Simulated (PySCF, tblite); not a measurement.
# C5H8F2GeS: geometry, infrared bands and NMR shifts

Wanted: the infrared bands and NMR shifts of C5H8F2GeS (`CC#[C][GeH2][CH2]SC(F)F`), by calculation.

The runs use tblite 0.8.0 and PySCF 2.14.0, with density-fitted response routines of our own; the level of theory stands in each step. All values are computed, except where a source is named. Atoms are numbered from 0 throughout.

## Step 1: Starting geometry

17 atoms, charge 0, multiplicity 1; geometry from: force field or distance geometry start.

Bonds of the start (Å): C0–C1 1.46, C1–C2 1.22, C2–Ge3 1.90, Ge3–C4 1.95, C4–S5 1.81, S5–C6 1.81, C6–F7 1.38, C6–F8 1.36, C0–H9 1.12, C0–H10 1.10, C0–H11 1.10, Ge3–H12 1.52, Ge3–H13 1.58, C4–H14 1.10, C4–H15 1.10, C6–H16 1.12.

## Step 2: Geometry optimisation with GFN2-xTB

What the job is given:

```
{"job": {"kind": "relax", "xc": "GFN2-xTB", "basis": "xTB"}, "charge": 0, "multiplicity": 1}
C     -4.216100    -0.133900    -0.165700
C     -2.805400     0.153900     0.051400
C     -1.617000     0.380200     0.232400
Ge     0.234800     0.762200     0.453500
C      1.209100    -0.105800    -0.996900
S      2.289900    -1.328000    -0.206500
C      3.564000    -0.528500     0.806500
F      4.405100    -1.421800     1.438700
F      3.075200     0.347500     1.731200
H     -4.597900    -0.837600     0.621900
H     -4.786700     0.799900    -0.063800
H     -4.406500    -0.631400    -1.133100
H      0.443400     2.272300     0.479400
H      0.759300     0.162600     1.815100
H      0.493200    -0.600900    -1.662500
H      1.759600     0.649900    -1.567000
H      4.189100     0.071400     0.103800
```

Run with:

```console
$ OMP_NUM_THREADS=1 python probes_run.py task.json out
```

The driver reads the jobs from task.json and runs them one after another.

The log of the run:

```text
step      E/eV     max force
  0    -797.64149    1.737
  1    -797.78938    3.356
  2    -797.88854    1.734
  3    -797.96539    0.722
  4    -798.00187    0.396
  5    -798.03714    0.486
  6    -798.06174    0.457
  7    -798.08577    0.423
  8    -798.10262    0.330
  9    -798.11628    0.283
 10    -798.12789    0.282
 11    -798.13717    0.300
 12    -798.14475    0.327
 13    -798.15282    0.327
 14    -798.16188    0.270
 15    -798.17089    0.219
 16    -798.17798    0.197
 17    -798.18261    0.180
 18    -798.18608    0.146
 19    -798.18900    0.166
 20    -798.19110    0.112
 21    -798.19266    0.095
 22    -798.19413    0.104
 23    -798.19588    0.176
 24    -798.19795    0.201
 25    -798.19988    0.147
 26    -798.20134    0.093
 27    -798.20252    0.102
 28    -798.20368    0.140
 29    -798.20481    0.127
 30    -798.20574    0.071
 31    -798.20651    0.068
 32    -798.20729    0.086
 33    -798.20827    0.116
 34    -798.20948    0.105
 35    -798.21076    0.101
 36    -798.21192    0.091
 37    -798.21301    0.078
 38    -798.21423    0.092
 39    -798.21566    0.091
 40    -798.21715    0.084
 41    -798.21839    0.089
 42    -798.21927    0.074
 43    -798.22001    0.075
 44    -798.22076    0.064
 45    -798.22142    0.054
 46    -798.22187    0.051
 47    -798.22220    0.042
 48    -798.22256    0.052
 49    -798.22312    0.081
 50    -798.22394    0.098
 51    -798.22499    0.105
 52    -798.22622    0.092
 53    -798.22769    0.100
 54    -798.22948    0.111
 55    -798.23137    0.132
 56    -798.23306    0.122
 57    -798.23449    0.090
 58    -798.23576    0.079
 59    -798.23706    0.100
 60    -798.23832    0.089
 61    -798.23926    0.078
 62    -798.23987    0.051
 63    -798.24032    0.047
 64    -798.24079    0.053
 65    -798.24109    0.048
 66    -798.24137    0.050
 67    -798.24162    0.043
 68    -798.24186    0.035
 69    -798.24210    0.040
 70    -798.24236    0.046
 71    -798.24263    0.045
 72    -798.24291    0.040
 73    -798.24315    0.040
 74    -798.24340    0.041
 75    -798.24369    0.062
 76    -798.24402    0.065
 77    -798.24440    0.055
 78    -798.24486    0.063
 79    -798.24535    0.049
 80    -798.24579    0.060
 81    -798.24622    0.050
 82    -798.24666    0.063
 83    -798.24721    0.077
 84    -798.24803    0.080
 85    -798.24906    0.086
 86    -798.25002    0.070
 87    -798.25079    0.097
 88    -798.25161    0.073
 89    -798.25271    0.102
 90    -798.25407    0.096
 91    -798.25448    0.120
 92    -798.25541    0.072
 93    -798.25586    0.066
 94    -798.25655    0.075
 95    -798.25764    0.068
 96    -798.25873    0.065
 97    -798.25929    0.077
 98    -798.25976    0.062
 99    -798.26023    0.057
100    -798.26148    0.063
101    -798.26286    0.099
102    -798.26378    0.072
103    -798.26464    0.060
104    -798.26515    0.076
105    -798.26580    0.055
106    -798.26642    0.048
107    -798.26731    0.058
108    -798.26767    0.061
109    -798.26801    0.070
110    -798.26829    0.041
111    -798.26874    0.040
112    -798.26925    0.054
113    -798.27000    0.066
114    -798.27071    0.067
115    -798.27156    0.060
116    -798.27236    0.065
117    -798.27314    0.061
118    -798.27379    0.048
119    -798.27425    0.049
120    -798.27462    0.065
121    -798.27503    0.054
122    -798.27551    0.080
123    -798.27613    0.064
124    -798.27695    0.068
125    -798.27798    0.078
126    -798.27895    0.084
127    -798.28007    0.059
128    -798.28033    0.176
129    -798.28123    0.070
130    -798.28149    0.055
131    -798.28196    0.073
132    -798.28235    0.097
133    -798.28262    0.068
134    -798.28297    0.036
135    -798.28326    0.050
136    -798.28353    0.044
137    -798.28383    0.052
138    -798.28425    0.040
139    -798.28450    0.039
140    -798.28470    0.032
141    -798.28479    0.045
142    -798.28489    0.029
143    -798.28499    0.015
144    -798.28505    0.014
145    -798.28510    0.015
146    -798.28513    0.011
147    -798.28515    0.010
```

Hardware: 1 thread of Arm Neoverse N1, shared host.

Step by step: (not every step is listed)

```csv
step,energy from step 0 (eV),largest force (eV/Å)
0,0.0000,1.7370
1,-0.1479,3.3559
2,-0.2471,1.7342
3,-0.3239,0.7219
4,-0.3604,0.3960
5,-0.3957,0.4861
6,-0.4203,0.4572
7,-0.4443,0.4232
8,-0.4611,0.3303
21,-0.5512,0.0951
34,-0.5680,0.1045
47,-0.5807,0.0416
60,-0.5968,0.0886
73,-0.6017,0.0403
86,-0.6085,0.0704
99,-0.6187,0.0567
112,-0.6278,0.0544
125,-0.6365,0.0776
138,-0.6428,0.0402
142,-0.6434,0.0285
143,-0.6435,0.0148
144,-0.6436,0.0144
145,-0.6436,0.0145
146,-0.6436,0.0112
147,-0.6437,0.0096
```

Close pairs (by a distance rule), those that changed most:

```csv
bond,before (Å),after (Å),change (Å)
Ge3–H13,1.578,1.492,-0.086
C6–F7,1.380,1.335,-0.045
Ge3–C4,1.951,1.995,+0.044
C0–H9,1.123,1.090,-0.034
Ge3–H12,1.525,1.500,-0.025
C1–C2,1.223,1.206,-0.017
C6–H16,1.116,1.100,-0.015
C0–H11,1.104,1.090,-0.015
```

The end geometry stands in the next job.

## Step 3: Infrared spectrum with GFN2-xTB

What the job is given:

```
{"job": {"kind": "ir", "xc": "GFN2-xTB", "basis": "xTB"}, "charge": 0, "multiplicity": 1}
C     -4.147113     0.255467    -0.354998
C     -2.750646     0.243796     0.017061
C     -1.584840     0.237085     0.327091
Ge     0.242565     0.207401     0.824091
C      1.196523    -0.749747    -0.643793
S      2.787673    -1.481484    -0.171802
C      3.530082     0.031753     0.498660
F      4.827268    -0.147300     0.758834
F      2.934536     0.377548     1.670357
H     -4.717613    -0.376244     0.325112
H     -4.538007     1.271292    -0.304986
H     -4.263651    -0.120391    -1.371146
H      0.717789     1.626083     0.925357
H      0.393017    -0.520596     2.117502
H      0.595692    -1.600981    -0.962412
H      1.359545    -0.115310    -1.517030
H      3.410183     0.873657    -0.199422
```

The log of the run:

```text
mode    cm-1     km/mol
  1      18.9      0.04
  2      29.2      1.71
  3      45.3      0.01
  4      61.3      1.86
  5      99.6      2.48
  6     134.0      6.33
  7     166.8      6.31
  8     181.2      5.37
  9     209.6     10.35
 10     315.6      0.00
 11     322.2      2.58
 12     338.4      0.72
 13     368.2     18.58
 14     414.2     37.66
 15     426.9     50.92
 16     520.7     18.53
 17     542.4     67.71
 18     645.3     62.10
 19     695.4    176.39
 20     716.8     25.94
 21     738.1     98.99
 22     765.9      9.94
 23     815.1    146.79
 24     968.6    201.33
 25    1014.9      5.54
 26    1015.7      6.04
 27    1063.3     45.82
 28    1068.7      0.28
 29    1092.1    183.02
 30    1156.3      1.99
 31    1199.5     53.85
 32    1249.5     15.49
 33    1381.5      3.50
 34    1418.0      2.46
 35    1445.8      7.49
 36    1447.4      7.76
 37    1995.0    252.07
 38    2073.5    344.14
 39    2304.0    191.23
 40    2880.2     17.88
 41    2938.4     20.29
 42    2987.5      6.84
 43    3006.9     15.65
 44    3007.7     15.12
 45    3013.5     21.38
```

Hardware: 1 thread of Arm Neoverse N1, shared host.

Which atoms move in the most intense modes:

```csv
cm⁻¹,km/mol,atoms
695,176.4,"H13 53 %, H12 24 %, C4 11 %"
738,99.0,"C4 41 %, S5 18 %, H12 18 %"
815,146.8,"H12 52 %, H13 45 %"
969,201.3,"C6 63 %, F8 34 %"
1092,183.0,"C6 55 %, F7 35 %"
1995,252.1,"H12 86 %, H13 13 %"
2074,344.1,"H13 86 %, H12 13 %"
2304,191.2,"C1 54 %, C2 45 %"
```

## Step 4: Nuclear shieldings: PBE0/pcSseg-1

Settings changed since step 3:

```diff
@@ -1,2 +1,2 @@
-{"job": {"kind": "ir", "xc": "GFN2-xTB", "basis": "xTB"}, "charge": 0, "multiplicity": 1}
+{"job": {"kind": "nmr", "xc": "PBE0", "basis": "pcSseg-1"}, "charge": 0, "multiplicity": 1}
 C     -4.147113     0.255467    -0.354998
```

Level: GIAO PBE0/pcSseg-1 NMR shielding, non-relativistic, gas phase.

The log of the run:

```text
coarse grid: 70008 points
cycle   1  E = -2868.9001498952  dE =  4.478e-01  |g| = 1.142e+00  |ddm| = 4.331e+00
cycle   2  E = -2868.7868603452  dE =  1.133e-01  |g| = 1.389e+00  |ddm| = 1.710e+00
cycle   3  E = -2869.0499340948  dE = -2.631e-01  |g| = 1.589e-01  |ddm| = 9.971e-01
cycle   4  E = -2869.0536134506  dE = -3.679e-03  |g| = 7.172e-02  |ddm| = 1.302e-01
cycle   5  E = -2869.0542823429  dE = -6.689e-04  |g| = 2.589e-02  |ddm| = 5.888e-02
cycle   6  E = -2869.0544406474  dE = -1.583e-04  |g| = 6.418e-03  |ddm| = 2.144e-02
cycle   7  E = -2869.0544492113  dE = -8.564e-06  |g| = 1.141e-03  |ddm| = 5.772e-03
final grid: 147008 points
cycle   8  E = -2869.0544920920  dE =  2.511e-08  |g| = 1.298e-03  |ddm| = 3.010e-03
cycle   9  E = -2869.0544914039  dE =  6.881e-07  |g| = 2.122e-03  |ddm| = 2.575e-03
cycle  10  E = -2869.0544924207  dE = -1.017e-06  |g| = 4.953e-04  |ddm| = 1.677e-03
cycle  11  E = -2869.0544924789  dE = -5.825e-08  |g| = 5.074e-05  |ddm| = 3.743e-04
cycle  12  E = -2869.0544924794  dE = -4.611e-10  |g| = 7.977e-06  |ddm| = 4.375e-05
converged SCF energy = -2869.0544924794

GIAO shielding tensors (ppm)
atom      isotropic    diamagn.    paramagn.     s11        s22        s33       span
  0 C      181.074     252.095     -71.021    172.623    172.649    197.952     25.329
  1 C       73.305     274.235    -200.930    -23.623    -22.005    265.543    289.166
  2 C      104.552     268.126    -163.574     15.896     23.070    274.690    258.794
  3 Ge    1505.977    2756.642   -1250.665   1449.707   1491.023   1577.202    127.495
  4 C      170.242     252.917     -82.676    156.052    164.647    190.026     33.974
  5 S      436.035    1053.744    -617.709    231.284    399.530    677.290    446.006
  6 C       54.483     248.146    -193.663     23.526     64.322     75.602     52.076
  7 F      291.065     461.933    -170.868    198.828    311.092    363.274    164.445
  8 F      270.050     478.013    -207.963    198.701    290.276    321.174    122.474
  9 H       29.680      27.001       2.679     24.501     27.970     36.571     12.070
 10 H       29.685      27.251       2.434     24.480     27.954     36.620     12.141
 11 H       29.701      29.725      -0.023     24.414     28.286     36.404     11.990
 12 H       27.389      30.460      -3.072     19.626     24.685     37.854     18.227
 13 H       27.432      29.678      -2.246     19.676     24.707     37.913     18.238
 14 H       29.707      31.684      -1.977     23.488     29.020     36.613     13.124
 15 H       29.219      31.769      -2.550     22.382     28.997     36.277     13.895
 16 H       24.837      29.093      -4.256     22.419     23.447     28.646      6.226
```

Run time: 85 s. Hardware: 1 thread of Arm Neoverse N1, shared host; peak memory 1.1 GiB.

Shifts follow as δ = σ(reference) − σ, with reference shieldings (ppm) from runs at the same level and on the same kind of geometry: 1H TMS 31.72, 13C TMS 186.9, 19F CFCl3 170.9, 33S CS2 504, 73Ge GeMe4 1331. The references are single molecules in the gas phase, so shifts against H2O, NH3, PH3, H3PO4 or CFCl3 are not on the usual liquid scales and can be off by tens of ppm. Atoms listed in one row are averaged.

```csv
atoms,environment,σ (ppm),δ (ppm)
C6,sp3 CH bonded to 2 F and S,54.5,132.4
C1,alkyne carbon,73.3,113.6
C2,alkyne carbon,104.6,82.4
C4,sp3 CH2 bonded to Ge and S,170.2,16.7
C0,propargylic methyl carbon,181.1,5.9
H16,hydrogen on an sp3 CH bonded to 2 F and S,24.84,6.88
"H12, H13",hydrogen on a germanium bonded to 2 C,27.41,4.31
"H14, H15",hydrogen on an sp3 CH2 bonded to Ge and S,29.46,2.25
"H9, H10, H11",hydrogen on a propargylic methyl carbon,29.69,2.03
Ge3,"germanium bonded to 2 C, 2 H",1506,-175
S5,sulfide sulfur,436,68
"F7, F8",fluorine of a CF2 group,280.6,-109.6
```

Charges from the same density, by scheme (e):

```csv
atoms,Mulliken,IAO,Hirshfeld,ESP fit
C0,-0.15,-0.44,-0.09,-0.55
C1,-0.25,0.00,-0.04,0.34
C2,-0.38,-0.36,-0.19,-0.69
Ge3,0.57,0.67,0.33,0.79
C4,-0.63,-0.60,-0.16,-0.58
S5,0.02,0.11,-0.01,-0.13
C6,0.42,0.35,0.13,0.22
"F7, F8",-0.28,-0.28,-0.08,-0.15
```

Mayer bond orders: C0–C1 1.17, C1–C2 2.74, C2–Ge3 0.86, Ge3–C4 0.84, C4–S5 0.98, S5–C6 1.01, C6–F7 0.99, C6–F8 0.91.

## Step 5: Outcome

| quantity | value |
| --- | --- |
| strongest single infrared mode (GFN2-xTB) | 2074 cm⁻¹, 344 km/mol |
| zero-point energy (GFN2-xTB) | 69.0 kcal/mol |
| 13C shifts against TMS (PBE0/pcSseg-1) | 132.4, 113.6, 82.4, 16.7, 5.9 ppm |
| 1H shifts against TMS (PBE0/pcSseg-1, means over atoms taken as alike) | 6.88, 4.31, 2.25, 2.03 ppm |
| 73Ge shifts against GeMe4 (PBE0/pcSseg-1) | -175 ppm |
| 33S shifts against CS2 (PBE0/pcSseg-1) | 68 ppm |
| 19F shifts against CFCl3 (PBE0/pcSseg-1, means over atoms taken as alike) | -109.6 ppm |

**Reading.** The optimisation took 147 steps and gained 0.644 eV; among the close pairs (by a distance rule), Ge3–H13 changed most, from 1.578 to 1.492 Å. All 45 modes are real, so the xTB geometry is a minimum. The strongest single mode, at 2074 cm⁻¹, moves mainly H13. Unscaled tight-binding wavenumbers are off by several per cent, some by more. Its intensities can rank the bands wrongly. H16 (hydrogen on an sp3 CH bonded to 2 F and S) lies farthest downfield among hydrogen, at 6.88 ppm; its carbon carries F, hence the downfield position. At PBE0/pcSseg-1: Shielding is most anisotropic at S5 (span 446 ppm, paramagnetic term -618 ppm). Spin-orbit coupling is left out, which matters for shieldings and couplings at and beside the heavy atoms.
